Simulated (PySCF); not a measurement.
# TlO at other levels of theory

Starting from one script, swap the method and compare what comes out for TlO.

Method: each script names its method and basis; program: PySCF 2.14.0.

7 further runs of the same task are left out: 5 for a known fault of the program, 2 that didn't finish.

### 1 Where the work starts

TlO: 2 atoms, charge 0, spin multiplicity 2.

Bond lengths: Tl1–O2 1.928 Å.

### 2 The base run

input.py reads:

```python
from pyscf import gto, scf, mp

mol = gto.M(
    atom='Tl 0 0 0; O 0 0 1.928',
    basis='sbkjc',
    ecp={'Tl': 'sbkjc', 'O': 'sbkjc'},
    charge=0,
    spin=1,
    symmetry=True,
    verbose=4,
)
mf = scf.UHF(mol)
mf.kernel()
mp.MP2(mf, frozen=4).kernel()
mf.dip_moment()
print('orbital energies (hartree):', [e[max(0, n-3):n+3].round(4) for e, n in zip(mf.mo_energy, mol.nelec)])
```

Run with:

```console
$ OMP_NUM_THREADS=1 python input.py
```

What it wrote:

```text
[lines on the frontier levels of each cycle are left out]
PySCF version 2.14.0

[INPUT] verbose = 4
[INPUT] num. atoms = 2
[INPUT] num. electrons = 27
[INPUT] charge = 0
[INPUT] spin (= nelec alpha-beta = 2S) = 1
[INPUT] symmetry True subgroup None
[INPUT] Mole.unit = angstrom
[INPUT] Symbol           X                Y                Z      unit          X                Y                Z       unit  Magmom
[INPUT]  1 Tl     0.000000000000   0.000000000000   0.000000000000 AA    0.000000000000   0.000000000000   0.000000000000 Bohr   0.0
[INPUT]  2 O      0.000000000000   0.000000000000   1.928000000000 AA    0.000000000000   0.000000000000   3.643391968161 Bohr   0.0

nuclear repulsion = 34.5831579750622
point group symmetry = Coov
symmetry origin: [0.         0.         0.32749591]
symmetry axis x: [1. 0. 0.]
symmetry axis y: [0. 1. 0.]
symmetry axis z: [0. 0. 1.]
num. orbitals of irrep A1 = 15
num. orbitals of irrep E1x = 9
num. orbitals of irrep E1y = 9
num. orbitals of irrep E2x = 3
num. orbitals of irrep E2y = 3
number of shells = 15
number of NR pGTOs = 73
number of NR cGTOs = 39
basis = sbkjc
ecp = {'Tl': 'sbkjc', 'O': 'sbkjc'}

******** <class 'pyscf.scf.uhf_symm.SymAdaptedUHF'> ********
method = SymAdaptedUHF
initial guess = minao
damping factor = 0
level_shift factor = 0
DIIS = <class 'pyscf.scf.diis.CDIIS'>
diis_start_cycle = 1
diis_space = 8
diis_damp = 0
SCF conv_tol = 1e-09
SCF conv_tol_grad = None
SCF max_cycles = 50
direct_scf = True
direct_scf_tol = 1e-13
number electrons alpha = 14  beta = 13
Freeze 0 electrons in irreps []
    27 free electrons in irreps A1 E1x E1y E2x E2y
Set gradient conv threshold to 3.16228e-05
init E= -186.863827044416

cycle= 1 E= -184.994461401799  delta_E= 1.87  |g|= 2.75  |ddm|= 4.03
cycle= 2 E= -186.727107578546  delta_E= -1.73  |g|= 1.54  |ddm|= 4.04
cycle= 3 E= -187.303019600632  delta_E= -0.576  |g|= 0.248  |ddm|= 1.52
cycle= 4 E= -187.328013799044  delta_E= -0.025  |g|= 0.15  |ddm|= 0.33
cycle= 5 E= -187.342977626247  delta_E= -0.015  |g|= 0.0373  |ddm|= 0.147
cycle= 6 E= -187.34707801038  delta_E= -0.0041  |g|= 0.0165  |ddm|= 0.121
cycle= 7 E= -187.34809232187  delta_E= -0.00101  |g|= 0.00766  |ddm|= 0.074
cycle= 8 E= -187.348309574702  delta_E= -0.000217  |g|= 0.00199  |ddm|= 0.049
cycle= 9 E= -187.34832124617  delta_E= -1.17e-05  |g|= 0.000626  |ddm|= 0.0109
cycle= 10 E= -187.348322153669  delta_E= -9.07e-07  |g|= 0.00029  |ddm|= 0.00195
cycle= 11 E= -187.348322406691  delta_E= -2.53e-07  |g|= 0.000107  |ddm|= 0.00104
cycle= 12 E= -187.348322451666  delta_E= -4.5e-08  |g|= 4.48e-05  |ddm|= 0.000462
cycle= 13 E= -187.348322458547  delta_E= -6.88e-09  |g|= 1.58e-05  |ddm|= 0.000216
cycle= 14 E= -187.348322459075  delta_E= -5.28e-10  |g|= 4.11e-06  |ddm|= 7.05e-05
Extra cycle  E= -187.348322459103  delta_E= -2.73e-11  |g|= 2.32e-06  |ddm|= 8.72e-06
converged SCF energy = -187.348322459103  <S^2> = 0.78425251  2S+1 = 2.0339641

******** <class 'pyscf.mp.ump2.UMP2'> ********
nocc = (np.int64(10), np.int64(9)), nmo = (35, 35)
frozen orbitals 4
E(UMP2) = -187.534058854991  E_corr = -0.18573639588841
E(SCS-UMP2) = -187.526190903974  E_corr = -0.177868444871295
E_corr(same-spin) = -0.0519406502247657
E_corr(oppo-spin) = -0.133795745663645
Dipole moment(X, Y, Z, Debye):  0.00000,  0.00000, -3.94874
orbital energies (hartree): [array([-0.4596, -0.4596, -0.3772,  0.0465,  0.0465,  0.1305]), array([-0.4218, -0.4019, -0.4019,  0.0514,  0.0514,  0.0577])]
```

Wall time 1.1 s (1 thread of Arm Neoverse V1, shared host); peak memory 0.12 GiB.

It gives: E(SCF) = -187.348322 Eh, 14 cycles, E(MP2) − E(SCF) = -0.18574 Eh, ⟨S²⟩ = 0.784, μ = 3.95 D (of the SCF density).

The bond length is a typed value, not an optimised one.

### 3 Gradient

Run 1 changes step after the SCF: mp2 → gradient.

Edit input.py of step 2 so:

```diff
@@ -1,2 +1,2 @@
-from pyscf import gto, scf, mp
+from pyscf import gto, scf
 
@@ -13,3 +13,3 @@
 mf.kernel()
-mp.MP2(mf, frozen=4).kernel()
+mf.nuc_grad_method().kernel()
 mf.dip_moment()
```

Run with:

```console
$ OMP_NUM_THREADS=1 python input.py
```

What it wrote:

```text
[lines on the frontier levels of each cycle are left out]
[... 48 set-up lines left out, the same as in an earlier log ...]
init E= -186.863827044416

cycle= 1 E= -184.994461401799  delta_E= 1.87  |g|= 2.75  |ddm|= 4.03
cycle= 2 E= -186.727107578546  delta_E= -1.73  |g|= 1.54  |ddm|= 4.04
cycle= 3 E= -187.303019600632  delta_E= -0.576  |g|= 0.248  |ddm|= 1.52
cycle= 4 E= -187.328013799044  delta_E= -0.025  |g|= 0.15  |ddm|= 0.33
cycle= 5 E= -187.342977626247  delta_E= -0.015  |g|= 0.0373  |ddm|= 0.147
cycle= 6 E= -187.34707801038  delta_E= -0.0041  |g|= 0.0165  |ddm|= 0.121
cycle= 7 E= -187.34809232187  delta_E= -0.00101  |g|= 0.00766  |ddm|= 0.074
cycle= 8 E= -187.348309574702  delta_E= -0.000217  |g|= 0.00199  |ddm|= 0.049
cycle= 9 E= -187.34832124617  delta_E= -1.17e-05  |g|= 0.000626  |ddm|= 0.0109
cycle= 10 E= -187.348322153669  delta_E= -9.07e-07  |g|= 0.00029  |ddm|= 0.00195
cycle= 11 E= -187.348322406691  delta_E= -2.53e-07  |g|= 0.000107  |ddm|= 0.00104
cycle= 12 E= -187.348322451666  delta_E= -4.5e-08  |g|= 4.48e-05  |ddm|= 0.000462
cycle= 13 E= -187.348322458547  delta_E= -6.88e-09  |g|= 1.58e-05  |ddm|= 0.000216
cycle= 14 E= -187.348322459075  delta_E= -5.28e-10  |g|= 4.11e-06  |ddm|= 7.05e-05
Extra cycle  E= -187.348322459103  delta_E= -2.73e-11  |g|= 2.32e-06  |ddm|= 8.72e-06
converged SCF energy = -187.348322459103  <S^2> = 0.78425251  2S+1 = 2.0339641

******** <class 'pyscf.grad.uhf.Gradients'> for <class 'pyscf.scf.uhf_symm.SymAdaptedUHF'> ********
unit = Eh/Bohr
--------------- SymAdaptedUHF gradients ---------------
         x                y                z
0 Tl     0.0000000000     0.0000000000     0.0900726850
1 O     0.0000000000     0.0000000000    -0.0900726850
----------------------------------------------
Dipole moment(X, Y, Z, Debye):  0.00000,  0.00000, -3.94874
orbital energies (hartree): [array([-0.4596, -0.4596, -0.3772,  0.0465,  0.0465,  0.1305]), array([-0.4218, -0.4019, -0.4019,  0.0514,  0.0514,  0.0577])]
```

Run time: 1.7 s. Hardware: 1 thread of Arm Neoverse V1, shared host; peak memory 0.13 GiB.

This run: E(SCF) = -187.348322 Eh (no change), 14 cycles, ⟨S²⟩ = 0.784, μ = 3.95 D, gradient on the second atom -0.0901 Eh/bohr.

(Continued in part 2 of 3.)
